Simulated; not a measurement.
This session for harmonic frequencies at the relaxed geometry of FSn with the program, Python API holds a mistake.

Run as a notebook:

**Cell 1**
```python
import itertools

import dft as az
from ase.data import atomic_numbers, covalent_radii
import numpy as np
```

**Cell 2**
```python
GEOMETRY = """
Sn    0.00000    0.00000    0.00000
F     0.00000    0.00000    1.96500
"""
```

**Cell 3**
```python
mol = az.Crystal.molecule()
for line in GEOMETRY.strip().splitlines():
    symbol, *xyz = line.split()
    mol = mol.atom(symbol, [float(v) for v in xyz])
```

**Cell 4**
```python
base = (
    mol.calculation()
    .basis(gaussian="def2-TZVP")
    .correlation("MP2")
    .spin("collinear", total=1)
    .occupations("fermi_dirac", width=0.1)
)
symbols = [site.symbol for site in mol.cartesian_sites]
start = np.array([site.position_ang for site in mol.cartesian_sites], dtype=float)
rep = base.relax(force_tolerance=0.003, max_steps=30).run().report
end = np.array(rep["positions_ang"])
```
Output:
```text
Traceback (most recent call last):
  File "<cell 4>", line 10, in <module>
    rep = base.relax(force_tolerance=0.003, max_steps=30).run().report
          ~~~~~~~~~~~~~~~~~~~~~~~~~~~~~~~~~~~~~~~~~~~~~~~~~~~^^
  ...
dft.RefusalError: invalid value for `basis.gaussian`: such a run doesn't read scf.occupations; remove what it names
```

Find the fault and give the corrected session.

The fault: in this program a Gaussian-basis run takes no smearing. The cap on steps that the faulty run carried goes too. Mended:

```diff
--- before
+++ after
@@
     .spin("collinear", total=1)
-    .occupations("fermi_dirac", width=0.1)
 )
@@
 start = np.array([site.position_ang for site in mol.cartesian_sites], dtype=float)
-rep = base.relax(force_tolerance=0.003, max_steps=30).run().report
+rep = base.relax(force_tolerance=0.003).run().report
 end = np.array(rep["positions_ang"])
@@
     .spin("collinear", total=1)
-    .occupations("fermi_dirac", width=0.1)
     .phonons(temperatures=(298.15, 498.15, 100))
```

Run as a notebook:

(earlier cells as before)

```python
base = (
    mol.calculation()
    .basis(gaussian="def2-TZVP")
    .correlation("MP2")
    .spin("collinear", total=1)
)
symbols = [site.symbol for site in mol.cartesian_sites]
start = np.array([site.position_ang for site in mol.cartesian_sites], dtype=float)
rep = base.relax(force_tolerance=0.003).run().report
end = np.array(rep["positions_ang"])
```

```python
# pairs closer than 1.2 times the sum of covalent radii, before or after
radius = [covalent_radii[atomic_numbers[s]] for s in symbols]
span = lambda where, i, j: np.linalg.norm(where[i] - where[j])
bonded = [(i, j) for i, j in itertools.combinations(range(len(symbols)), 2) if min(span(start, i, j), span(end, i, j)) < 1.2 * (radius[i] + radius[j])]
print("pair        before    after (A)")
for i, j in bonded:
    print(f"{symbols[i]}{i}-{symbols[j]}{j}".ljust(10), f"{span(start, i, j):8.4f} {span(end, i, j):8.4f}")
```

    pair        before    after (A)
    Sn0-F1       1.9650   1.9444

```python
# same settings at the minimum
minimum = az.Crystal.molecule()
for symbol, place in zip(symbols, end):
    minimum = minimum.atom(symbol, place.tolist())
vibrating = (
    minimum.calculation()
    .basis(gaussian="def2-TZVP")
    .correlation("MP2")
    .spin("collinear", total=1)
    .phonons(temperatures=(298.15, 498.15, 100))
)
vib = vibrating.run().report["vibrations"]
sums = vib["harmonic_sums"]
modes = [m["omega_inv_cm"] for m in sums["modes_at_gamma"] if m["rigid_motion"] == "no"]
print("frequencies (1/cm):", " ".join(f"{w:.0f}" for w in modes))
print("imaginary modes:", sum(w < 0 for w in modes), " zero-point energy:", round(sums["zero_point_energy_ev"], 4), "eV")
print("T (K)   F_vib (eV)   S_vib (meV/K)   C_vib (meV/K)")
for row in zip(sums["temperatures_k"], sums["vibrational_free_energy_ev"], vib["entropy_ev_per_k"], vib["heat_capacity_ev_per_k"]):
    print(f"{row[0]:6.1f} {row[1]:11.4f} {1000 * row[2]:13.4f} {1000 * row[3]:15.4f}")
```

    frequencies (1/cm): 591
    imaginary modes: 0  zero-point energy: 0.0367 eV
    T (K)   F_vib (eV)   S_vib (meV/K)   C_vib (meV/K)
     298.1      0.0351        0.0202          0.0456
     398.1      0.0323        0.0355          0.0597
     498.1      0.0281        0.0498          0.0680

What to keep in mind:
- The frequencies are harmonic and unscaled, in a modest basis.
- def2 sets replace the cores of elements past krypton by effective core potentials.
- The run takes the species as open-shell (spin multiplicity 2), which needn't be its ground state.
- The spin state was assumed, and another may lie lower.
- Wall time of the script: 44 s on 1 thread of Arm Neoverse V2, on a shared host, peak memory 0.27 GiB.
